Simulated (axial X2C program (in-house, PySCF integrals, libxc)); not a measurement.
# HgI: bond curves with and without spin–orbit coupling in a model world with the speed of light multiplied by 0.8

What are the state, bond length, wavenumber and bond energy of HgI, and what does spin–orbit coupling change?

Computed with an in-house X2C program for linear molecules on PySCF integrals. Level: all-electron X2C, Hg dyall-v2z, I dyall-v2z.

All values are calculated.

## Step 1: The job

task.json

```json
{"zs": [80, 53], "q": 0, "bas": ["dyall-v2z", "dyall-v2z"], "levels": ["PBE0", "HF", "PW91", "PBEsol"], "cc": false, "r0": 2.66, "npts": 10, "nst": 2, "ntry": 6, "opt": {"cfac": 0.8}}
```

Keys: zs atomic numbers; q charge; bas basis sets; levels methods (HF also brings MP2); cc coupled cluster on or off; r0 starting distance in Å; npts points asked for on the curve; nst determinants followed; ntry starts of the search; cfac factor on the speed of light (100 gives the non-relativistic limit).

The run is started by

```bash
python so2c.py task.json out
```

Spin-free means the one-electron spin-free X2C Hamiltonian; two-component (2c) means X2C with spin–orbit coupling and atomic mean-field two-electron Coulomb and Gaunt terms; the speed of light was multiplied by 0.8, so these are model numbers, not those of the real molecule. Basis: Hg dyall-v2z contracted to [11s13p9d5f], I dyall-v2z contracted to [9s10p7d]; Gaussian nuclei, density fitting. Masses: Hg 201.971 u, I 126.904 u.

Notation: σ, π±, δ± give the projection m of an orbital's angular momentum (0, ±1, ±2), α and β its spin, Λ and M_S the sums; ω is the projection of a spinor's total angular momentum and Ω the sum. Logs are in hartree.

The results follow Hamiltonian by Hamiltonian and level by level.

## Step 2: State search with PBE0

PBE0 moves the distance from 2.660 Å to 2.908 Å and compares determinants there.

Spin-free determinants:

```json
{"ΔE (eV)": "0.00", "state": "M_S = 1/2, Λ = 0", "open shells": "beyond closed shells: σα"}
{"ΔE (eV)": "0.74", "state": "M_S = 1/2, Λ = 1", "open shells": "beyond closed shells: π+α, π+β, π-α"}
{"ΔE (eV)": "5.32", "state": "M_S = 1/2, Λ = 2", "open shells": "beyond closed shells: δ+α, δ+β, δ-α"}
{"ΔE (eV)": "5.91", "state": "M_S = 1/2, Λ = 1", "open shells": "beyond closed shells: π+α"}
{"ΔE (eV)": "6.05", "state": "M_S = 3/2, Λ = 0", "open shells": "beyond closed shells: σα, π+α, π+β, 2 × π-α"}
{"ΔE (eV)": "6.05", "state": "M_S = 3/2, Λ = 2", "open shells": "beyond closed shells: σα, 2 × π+α, π+β, π-α"}
{"ΔE (eV)": "6.29", "state": "M_S = 1/2, Λ = 2", "open shells": "beyond closed shells: σα, π+α, 2 × π+β, π-α"}
```

Two-component determinants:

| ΔE (eV) | state | open shells |
| --- | --- | --- |
| 0.00 | Ω = 1/2 | excess of +ω over −ω: ω = 1/2 |
| 0.43 | Ω = 3/2 | excess of +ω over −ω: ω = 3/2 |
| 4.13 | Ω = 5/2 | excess of +ω over −ω: ω = 5/2 |
| 5.04 | Ω = 5/2 | excess of +ω over −ω: 2 × ω = 1/2, ω = 3/2 |
| 5.21 | Ω = 1/2 | excess of +ω over −ω: 2 × ω = -1/2, ω = 3/2 |
| 6.01 | Ω = 7/2 | excess of +ω over −ω: ω = 1/2, 2 × ω = 3/2 |
| 6.04 | Ω = 3/2 | excess of +ω over −ω: ω = 3/2 |

## Step 3: PBE0, spin-free

State followed: M_S = 1/2, Λ = 0 (beyond closed shells: σα). The scan is laid around 2.908 Å, a first estimate of the minimum, and this SCF restarts from the orbitals of the search.

The SCF at the reference distance of 2.908 Å:

```text
spin-free X2C-1e  PBE0
basis functions 204  fitting functions 1205  grid points 5806
iter        total energy     max residual
   1     -27783.603544407     3.50e-05
   2     -27783.603544403     4.50e-05
   3     -27783.603544429     2.80e-06
   4     -27783.603544430     3.29e-06
converged
one-electron -39419.80876187  Coulomb 11454.34526631  exact exchange -144.73123247  xc functional -444.97393824  nuclear repulsion 771.56512184
```

Along the bond, energies from the lowest point:

| R (Å) | E (eV) | μ (D) | HOMO (eV) | LUMO (eV) | iterations |
| --- | --- | --- | --- | --- | --- |
| 2.530 | 0.1507 | -1.01 | -7.02 | -4.30 | 11 |
| 2.646 | 0.0293 | -1.16 | -7.24 | -4.52 | 10 |
| 2.733 | 0.0000 | -1.23 | -7.40 | -4.67 | 10 |
| 2.821 | 0.0019 | -1.27 | -7.42 | -4.79 | 10 |
| 2.908 | 0.0225 | -1.27 | -7.42 | -4.90 | 4 |
| 3.010 | 0.0581 | -1.22 | -7.43 | -5.01 | 10 |
| 3.112 | 0.0985 | -1.15 | -7.45 | -5.10 | 10 |
| 3.242 | 0.1490 | -1.03 | -7.48 | -5.19 | 10 |
| 3.402 | 0.2029 | -0.85 | -7.52 | -5.27 | 10 |
| 3.635 | 0.2618 | -0.60 | -7.58 | -5.35 | 10 |

Dipoles are positive if I is the positive end.

Outer orbitals at the reference distance:

```json
{"symmetry": "σβ", "occupied": "yes", "ε (eV)": "-19.45", "atomic character": "92% I s, 4% Hg p"}
{"symmetry": "σα", "occupied": "yes", "ε (eV)": "-11.80", "atomic character": "64% Hg d, 20% I p, 14% Hg s"}
{"symmetry": "π+α", "occupied": "yes", "ε (eV)": "-11.16", "atomic character": "98% Hg d"}
{"symmetry": "π-α", "occupied": "yes", "ε (eV)": "-11.16", "atomic character": "98% Hg d"}
{"symmetry": "σβ", "occupied": "yes", "ε (eV)": "-11.14", "atomic character": "86% Hg d, 9% I p, 3% Hg s"}
{"symmetry": "π-β", "occupied": "yes", "ε (eV)": "-11.04", "atomic character": "98% Hg d"}
{"symmetry": "π+β", "occupied": "yes", "ε (eV)": "-11.04", "atomic character": "98% Hg d"}
{"symmetry": "δ-α", "occupied": "yes", "ε (eV)": "-10.92", "atomic character": "100% Hg d"}
{"symmetry": "δ+α", "occupied": "yes", "ε (eV)": "-10.92", "atomic character": "100% Hg d"}
{"symmetry": "δ-β", "occupied": "yes", "ε (eV)": "-10.88", "atomic character": "100% Hg d"}
{"symmetry": "δ+β", "occupied": "yes", "ε (eV)": "-10.88", "atomic character": "100% Hg d"}
{"symmetry": "σα", "occupied": "yes", "ε (eV)": "-10.47", "atomic character": "57% Hg s, 31% Hg d, 11% I p"}
{"symmetry": "σβ", "occupied": "yes", "ε (eV)": "-10.17", "atomic character": "78% Hg s, 12% I p, 9% Hg d"}
{"symmetry": "σα", "occupied": "yes", "ε (eV)": "-7.71", "atomic character": "59% I p, 25% Hg s, 10% Hg p"}
{"symmetry": "π-α", "occupied": "yes", "ε (eV)": "-7.71", "atomic character": "96% I p, 2% Hg p"}
{"symmetry": "π+α", "occupied": "yes", "ε (eV)": "-7.71", "atomic character": "96% I p, 2% Hg p"}
{"symmetry": "π-β", "occupied": "yes", "ε (eV)": "-7.42", "atomic character": "96% I p, 2% Hg p"}
{"symmetry": "π+β", "occupied": "yes", "ε (eV)": "-7.42", "atomic character": "96% I p, 2% Hg p"}
{"symmetry": "σβ", "occupied": "no", "ε (eV)": "-4.90", "atomic character": "66% I p, 15% Hg s, 12% Hg p"}
{"symmetry": "π-α", "occupied": "no", "ε (eV)": "-0.53", "atomic character": "96% Hg p, 2% I p"}
{"symmetry": "π+α", "occupied": "no", "ε (eV)": "-0.53", "atomic character": "96% Hg p, 2% I p"}
{"symmetry": "π+β", "occupied": "no", "ε (eV)": "-0.40", "atomic character": "96% Hg p, 2% I p"}
```

PBE0 fields in the half plane through the axis: z from -2.4 to 5.1 Å across, distance from the axis 0.15 to 2.25 Å upwards; Hg lies at z = 0 and I at z = 2.908 Å; the ELF is damped to zero where the density is low.

log10 density (e/bohr³). Ten even steps from ' ' (-4.72 ) to '@' (1.90 ):
```
      ......::::::::::::::::::::::----::::::::....  
    ....::::::------::::::::----------------::::....
  ....::::----------------------========------::::..
....::----==============----================----::::
..::::--====++++++++++==========++++++++++====--::::
..::----==++++******++++======++++****++++++==----::
..::--====++**######**++++==++++**####****++====--::
::::--==++++##%%@@%%##**++++++++##%%@@##**++====--::
```

ELF. Ten even steps from '0' (0.00 ) to '9' (0.85 ):
```
00000000000000124554321000
00000112210000246777643100
00001233332100268999864210
00023444443211489999986310
00134444544321588888987420
01244455655422674333687531
01344467576433543785377531
02344574447433537278357631
```

Re = 2.768 Å, ωe = 107.5 cm⁻¹, ωexe = 0.916 cm⁻¹, Be = 0.02823 cm⁻¹, De = 0.373 eV, μ = -1.25 D.

## Step 4: HF, spin-free

The SCF at the reference distance of 2.908 Å:

```text
spin-free X2C-1e  HF
basis functions 204  fitting functions 1205  grid points 5806
iter        total energy     max residual
   1     -27772.823303592     1.20e+00
   2     -27772.877860464     1.79e-02
   3     -27772.879196709     2.08e-02
   4     -27772.880332403     1.93e-03
   5     -27772.880472580     7.85e-04
   6     -27772.880522828     4.80e-04
   7     -27772.880547912     2.48e-04
   8     -27772.880556446     1.09e-04
   9     -27772.880558211     8.37e-05
  10     -27772.880558668     3.89e-05
  11     -27772.880558824     2.05e-05
  12     -27772.880558848     5.74e-06
  13     -27772.880558851     1.46e-06
  14     -27772.880558851     4.10e-07
converged
one-electron -39421.51619009  Coulomb 11456.21135832  exact exchange -579.14084892  xc functional 0.00000000  nuclear repulsion 771.56512184
```

No constants are quoted: the lowest point is the long end of the scan.

## Step 5: PW91, spin-free

The SCF at the reference distance of 2.908 Å:

```text
spin-free X2C-1e  PW91
basis functions 204  fitting functions 1205  grid points 5806
iter        total energy     max residual
   1     -27787.562172031     3.98e-01
   2     -27787.569671229     1.45e-02
   3     -27787.566425997     2.63e-02
   4     -27787.570829584     9.51e-04
   5     -27787.570812463     1.39e-03
   6     -27787.570855264     2.88e-04
   7     -27787.570855855     3.78e-05
   8     -27787.570855887     2.04e-05
   9     -27787.570855898     2.55e-06
  10     -27787.570855898     1.63e-06
converged
one-electron -39418.56914586  Coulomb 11453.08155889  exact exchange 0.00000000  xc functional -593.64839076  nuclear repulsion 771.56512184
```

Re = 2.785 Å, ωe = 109.2 cm⁻¹, ωexe = 0.748 cm⁻¹, Be = 0.02788 cm⁻¹, De = 0.460 eV, μ = -1.06 D.

## Step 6: PBEsol, spin-free

Output at 2.908 Å:

```text
spin-free X2C-1e  PBEsol
basis functions 204  fitting functions 1205  grid points 5806
iter        total energy     max residual
   1     -27774.144330465     1.27e+00
   2     -27774.154840935     2.22e-02
   3     -27774.149685758     3.88e-02
   4     -27774.156726034     2.78e-03
   5     -27774.156811107     1.50e-03
   6     -27774.156875018     3.81e-04
   7     -27774.156877361     7.04e-05
   8     -27774.156877488     1.94e-05
   9     -27774.156877495     4.23e-06
  10     -27774.156877495     7.49e-07
converged
one-electron -39416.57228863  Coulomb 11450.91584015  exact exchange 0.00000000  xc functional -580.06555086  nuclear repulsion 771.56512184
```

Re = 2.716 Å, ωe = 125.9 cm⁻¹, ωexe = 0.727 cm⁻¹, Be = 0.02932 cm⁻¹, De = 0.601 eV, μ = -1.06 D.

## Step 7: MP2, spin-free

Correlated methods: 19 electrons correlated (frozen shells, counted by type: Hg 5 s, 4 p, 2 d, 1 f; I 4 s, 3 p, 2 d), 155 virtual spinors in MP2.

MP2: Re = 3.158 Å, ωe = 37.2 cm⁻¹, Be = 0.02169 cm⁻¹, De = 0.107 eV.

## Step 8: A higher determinant, spin-free

State: M_S = 1/2, Λ = 1 (beyond closed shells: π+α, π+β, π-α).

Output at the reference distance:

```text
spin-free X2C-1e  PBE0
basis functions 204  fitting functions 1205  grid points 5806
iter        total energy     max residual
   1     -27783.576440034     1.56e-05
   2     -27783.576440042     1.66e-05
   3     -27783.576440044     3.85e-06
   4     -27783.576440044     1.85e-06
converged
one-electron -39421.60038488  Coulomb 11456.17178686  exact exchange -144.73315656  xc functional -444.97980731  nuclear repulsion 771.56512184
```

| R (Å) | E above the lowest PBE0 point (eV) |
| --- | --- |
| 2.530 | 1.700 |
| 2.646 | 1.292 |
| 2.733 | 1.068 |
| 2.821 | 0.894 |
| 2.908 | 0.760 |
| 3.010 | 0.641 |
| 3.112 | 0.554 |
| 3.242 | 0.475 |
| 3.402 | 0.414 |

No constants are quoted: the lowest point is the long end of the scan.

## Step 9: The spin-free curves together

Energy (eV) of the followed determinant, spin-free, from each level's lowest point:

| R (Å) | PBE0 | HF | MP2 | PW91 | PBEsol |
| --- | --- | --- | --- | --- | --- |
| 2.530 | 0.151 | 0.382 | 0.285 | 0.179 | 0.110 |
| 2.646 | 0.029 | 0.219 | 0.133 | 0.041 | 0.012 |
| 2.733 | 0.000 | 0.154 | 0.073 | 0.003 | 0.000 |
| 2.821 | 0.002 | 0.116 | 0.038 | 0.000 | 0.020 |
| 2.908 | 0.022 | 0.092 | 0.017 | 0.019 | 0.059 |
| 3.010 | 0.058 | 0.072 | 0.005 | 0.056 | 0.117 |
| 3.112 | 0.098 | 0.057 | 0.000 | 0.100 | 0.179 |
| 3.242 | 0.149 | 0.039 | 0.001 | 0.159 | 0.257 |
| 3.402 | 0.203 | 0.021 | 0.008 | 0.225 | 0.342 |
| 3.635 | 0.262 | 0.000 | 0.025 | 0.302 | 0.439 |

## Step 10: PBE0, 2c

State followed: Ω = 1/2 (excess of +ω over −ω: ω = 1/2). The scan is laid around 2.908 Å, a first estimate of the minimum, and this SCF restarts from the orbitals of the search.

Output at 2.908 Å:

```text
two-component X2C + atomic mean field  PBE0
basis functions 204  fitting functions 1205  grid points 5806
iter        total energy     max residual
   1     -27820.692679925     7.57e-06
   2     -27820.692679927     7.40e-06
converged
one-electron -39421.26893686  Coulomb 11456.76683819  exact exchange -144.84812837  xc functional -445.62579269  nuclear repulsion 771.56512184  atomic mean-field constant -37.28178203
```

Along the bond, energies from the lowest point:

| R (Å) | E (eV) | μ (D) | HOMO (eV) | LUMO (eV) | iterations |
| --- | --- | --- | --- | --- | --- |
| 2.530 | 0.1806 | -0.64 | -6.92 | -4.32 | 11 |
| 2.646 | 0.0547 | -0.74 | -7.01 | -4.49 | 11 |
| 2.733 | 0.0144 | -0.77 | -7.02 | -4.60 | 11 |
| 2.821 | 0.0000 | -0.77 | -7.05 | -4.69 | 11 |
| 2.908 | 0.0007 | -0.74 | -7.08 | -4.76 | 2 |
| 3.010 | 0.0110 | -0.68 | -7.12 | -4.83 | 11 |
| 3.112 | 0.0258 | -0.60 | -7.17 | -4.89 | 11 |
| 3.242 | 0.0461 | -0.50 | -7.22 | -4.94 | 11 |
| 3.402 | 0.0694 | -0.38 | -7.28 | -4.99 | 11 |
| 3.635 | 0.0973 | -0.23 | -7.34 | -5.03 | 11 |

Dipoles are positive if I is the positive end.

Outer spinors at the reference distance:

| ω | occupied | ε (eV) | atomic character | λ mixture |
| --- | --- | --- | --- | --- |
| -1/2 | yes | -19.66 | 92% I s, 4% Hg p | 100% σ |
| 1/2 | yes | -12.75 | 94% Hg d, 4% I p | 51% σ, 49% π |
| -1/2 | yes | -12.63 | 98% Hg d | 60% π, 40% σ |
| 3/2 | yes | -12.49 | 100% Hg d | 77% δ, 23% π |
| -3/2 | yes | -12.49 | 100% Hg d | 79% δ, 21% π |
| 1/2 | yes | -11.04 | 39% Hg s, 34% I p, 25% Hg d | 76% σ, 24% π |
| -1/2 | yes | -10.58 | 38% Hg s, 34% I p, 25% Hg d | 78% σ, 22% π |
| 3/2 | yes | -9.89 | 98% Hg d, 2% I p | 77% π, 23% δ |
| 1/2 | yes | -9.82 | 67% Hg d, 31% Hg s, 2% I p | 72% σ, 28% π |
| -3/2 | yes | -9.82 | 98% Hg d, 2% I p | 79% π, 21% δ |
| -1/2 | yes | -9.78 | 61% Hg d, 37% Hg s | 77% σ, 23% π |
| 5/2 | yes | -9.70 | 100% Hg d | 100% δ |
| -5/2 | yes | -9.67 | 100% Hg d | 100% δ |
| 1/2 | yes | -8.46 | 76% I p, 10% Hg d, 10% Hg s | 72% π, 28% σ |
| -1/2 | yes | -8.43 | 79% I p, 11% Hg d, 8% Hg s | 81% π, 19% σ |
| 1/2 | yes | -7.26 | 70% I p, 15% Hg s, 10% Hg p | 73% σ, 27% π |
| 3/2 | yes | -7.21 | 95% I p, 3% Hg d, 2% Hg p | 100% π |
| -3/2 | yes | -7.08 | 95% I p, 3% Hg d, 2% Hg p | 100% π |
| -1/2 | no | -4.76 | 68% I p, 14% Hg p, 13% Hg s | 86% σ, 14% π |
| 1/2 | no | -1.10 | 92% Hg p, 5% I p | 85% π, 15% σ |
| -1/2 | no | -1.09 | 92% Hg p, 6% I p | 91% π, 9% σ |
| 3/2 | no | -0.11 | 96% Hg p, 2% I p | 100% π |

PBE0 fields in the half plane through the axis: z from -2.4 to 5.1 Å across, distance from the axis 0.15 to 2.25 Å upwards; Hg lies at z = 0 and I at z = 2.908 Å; the ELF is damped to zero where the density is low.

log10 density (e/bohr³). Ten even steps from '0' (-4.69 ) to '9' (1.90 ):
```
00011122222222222222222110
00112223332222333333332211
01122333333333334444333221
11233444444433444444443322
12234455555444445555544322
12334556665544455665554332
12344567776554556776554432
22345578987555557897654432
```

ELF. Ten even steps from ' ' (0.00 ) to '@' (0.83 ):
```
                            ..::====++==--::..      
          ....::::..        ..==**######**==::..    
        ..::--------::..    ::**%%@@@@%%%%**==::..  
      ::--==========--::....--%%@@@@@@@@@@%%**--..  
    ::--======++++====--::..++%%@@%%%%%%@@%%##==::..
  ..--======++******++==::::**##==----==##%%##++--..
  ::--====++**##++##**==----**==--%%%%++--##%%**--..
  ::======++##======##++----++--##::%%@@--++##**--..
```

Re = 2.857 Å, ωe = 71.8 cm⁻¹, ωexe = 1.26 cm⁻¹, Be = 0.02649 cm⁻¹, De = 0.134 eV, μ = -0.76 D.

## Step 11: HF, 2c

Output at 2.908 Å:

```text
two-component X2C + atomic mean field  HF
basis functions 204  fitting functions 1205  grid points 5806
iter        total energy     max residual
   1     -27809.611272357     1.23e+00
   2     -27809.666766487     1.76e-02
   3     -27809.668312653     2.04e-02
   4     -27809.669472357     2.09e-03
   5     -27809.669687231     1.01e-03
   6     -27809.669788937     7.75e-04
   7     -27809.669857755     5.36e-04
   8     -27809.669894377     3.00e-04
   9     -27809.669907083     1.48e-04
  10     -27809.669910128     6.77e-05
  11     -27809.669910892     2.71e-05
  12     -27809.669910999     1.12e-05
  13     -27809.669911017     6.30e-06
  14     -27809.669911023     4.56e-06
  15     -27809.669911025     2.01e-06
converged
one-electron -39422.93955125  Coulomb 11458.58863547  exact exchange -579.60233505  xc functional 0.00000000  nuclear repulsion 771.56512184  atomic mean-field constant -37.28178203
```

No constants are quoted: the lowest point is the long end of the scan.

## Step 12: PW91, 2c

The SCF at the reference distance of 2.908 Å:

```text
two-component X2C + atomic mean field  PW91
basis functions 204  fitting functions 1205  grid points 5806
iter        total energy     max residual
   1     -27824.781970084     4.15e-01
   2     -27824.789361624     1.56e-02
   3     -27824.784663046     2.99e-02
   4     -27824.790756461     1.29e-03
   5     -27824.790717692     1.95e-03
   6     -27824.790795574     3.37e-04
   7     -27824.790796307     3.30e-05
   8     -27824.790796340     2.31e-05
   9     -27824.790796354     2.86e-06
  10     -27824.790796355     2.01e-06
converged
one-electron -39420.01229758  Coulomb 11455.48967552  exact exchange 0.00000000  xc functional -594.55151411  nuclear repulsion 771.56512184  atomic mean-field constant -37.28178203
```

Re = 2.855 Å, ωe = 84.4 cm⁻¹, ωexe = 0.843 cm⁻¹, Be = 0.02654 cm⁻¹, De = 0.231 eV, μ = -0.63 D.

## Step 13: PBEsol, 2c

Output at 2.908 Å:

```text
two-component X2C + atomic mean field  PBEsol
basis functions 204  fitting functions 1205  grid points 5806
iter        total energy     max residual
   1     -27811.331646235     1.25e+00
   2     -27811.341899106     2.25e-02
   3     -27811.335082149     4.02e-02
   4     -27811.343920744     3.47e-03
   5     -27811.344083130     1.68e-03
   6     -27811.344181137     4.39e-04
   7     -27811.344184006     8.42e-05
   8     -27811.344184204     2.94e-05
   9     -27811.344184216     3.14e-06
  10     -27811.344184216     9.01e-07
converged
one-electron -39418.02590842  Coulomb 11453.33354324  exact exchange 0.00000000  xc functional -580.93515884  nuclear repulsion 771.56512184  atomic mean-field constant -37.28178203
```

Re = 2.757 Å, ωe = 104.8 cm⁻¹, ωexe = 0.829 cm⁻¹, Be = 0.02845 cm⁻¹, De = 0.358 eV, μ = -0.66 D.

## Step 14: Correlated methods, 2c

Correlated methods: 19 electrons correlated (frozen shells, counted by type: Hg 5 s, 4 p, 2 d, 1 f; I 4 s, 3 p, 2 d), 155 virtual spinors in MP2.

MP2: No constants are quoted: the lowest point is the long end of the scan.

## Step 15: A higher determinant, 2c

State: Ω = 3/2 (excess of +ω over −ω: ω = 3/2).

Output at the reference distance:

```text
two-component X2C + atomic mean field  PBE0
basis functions 204  fitting functions 1205  grid points 5806
iter        total energy     max residual
   1     -27820.676765016     6.11e-06
   2     -27820.676765018     6.67e-06
converged
one-electron -39422.69025124  Coulomb 11458.21068327  exact exchange -144.84919374  xc functional -445.63134312  nuclear repulsion 771.56512184  atomic mean-field constant -37.28178203
```

| R (Å) | E above the lowest PBE0 point (eV) |
| --- | --- |
| 2.530 | 1.225 |
| 2.646 | 0.879 |
| 2.733 | 0.690 |
| 2.821 | 0.545 |
| 2.908 | 0.434 |
| 3.010 | 0.335 |
| 3.112 | 0.263 |
| 3.242 | 0.199 |
| 3.402 | 0.151 |

No constants are quoted: the lowest point is the long end of the scan.

## Step 16: The 2c curves together

Energy (eV) of the followed determinant, 2c, from each level's lowest point:

| R (Å) | PBE0 | HF | MP2 | PW91 | PBEsol |
| --- | --- | --- | --- | --- | --- |
| 2.530 | 0.181 | 0.607 | 0.529 | 0.213 | 0.129 |
| 2.646 | 0.055 | 0.442 | 0.367 | 0.067 | 0.023 |
| 2.733 | 0.014 | 0.364 | 0.286 | 0.018 | 0.000 |
| 2.821 | 0.000 | 0.305 | 0.221 | 0.000 | 0.005 |
| 2.908 | 0.001 | 0.254 | 0.167 | 0.001 | 0.026 |
| 3.010 | 0.011 | 0.202 | 0.113 | 0.017 | 0.061 |
| 3.112 | 0.026 | 0.154 | 0.072 | 0.040 | 0.102 |
| 3.242 | 0.046 | 0.102 | 0.036 | 0.074 | 0.154 |
| 3.402 | 0.069 | 0.050 | 0.011 | 0.114 | 0.212 |
| 3.635 | 0.097 | 0.000 | 0.000 | 0.163 | 0.280 |

Time for the job: 4.3 min (1 thread of Arm Neoverse N1, shared host).

## Step 17: Constants

Lowest determinant that the search found at its distance, spin-free: M_S = 1/2, Λ = 0 (beyond closed shells: σα).

Lowest determinant that the search found at its distance, 2c: Ω = 1/2 (excess of +ω over −ω: ω = 1/2).

| Hamiltonian | level | Re (Å) | ωe (cm⁻¹) | De (eV) | μ (D) |
| --- | --- | --- | --- | --- | --- |
| spin-free | PBE0 | 2.768 | 107.5 | 0.373 | -1.25 |
| spin-free | MP2 | 3.158 | 37.2 | 0.107 | n/a |
| spin-free | PW91 | 2.785 | 109.2 | 0.460 | -1.06 |
| spin-free | PBEsol | 2.716 | 125.9 | 0.601 | -1.06 |
| 2c | PBE0 | 2.857 | 71.8 | 0.134 | -0.76 |
| 2c | PW91 | 2.855 | 84.4 | 0.231 | -0.63 |
| 2c | PBEsol | 2.757 | 104.8 | 0.358 | -0.66 |

Dipoles are positive if I is the positive end. No constants: spin-free HF (the lowest point is the long end of the scan); 2c HF (the lowest point is the long end of the scan); 2c MP2 (the lowest point is the long end of the scan).

Time per point (s) on 1 thread of Arm Neoverse N1, shared host (2c runs); the times are rough: PBE0 2.4, PW91 0.69, PBEsol 0.66.

**Reading.** At PBE0, going from spin-free to two-component changes Re by +89 mÅ, ωe by -33.2 %, so spin–orbit coupling matters for this bond. It costs about 1.7 times the time. De moves by -0.24 eV; both De rest on single-determinant atoms, which can miss part of an open shell's spin–orbit lowering.

De refers to Hg + I, each in the lowest determinant found, which need not be this curve's own limit. The state is a single determinant with fixed occupations, the lowest that a limited PBE0 search found. De is counted from the lowest determinant-based energies of the atoms at the same level, without counterpoise correction. Density functionals use the spin component along the axis (collinear). These are model numbers, with the speed of light changed.

Run times: 13 timed runs behind this (inputs of 2 atoms) took 6.3 to 95 s of wall time each (median 14 s), on one thread of Arm Neoverse N1. The machines were shared, so the times are rough.
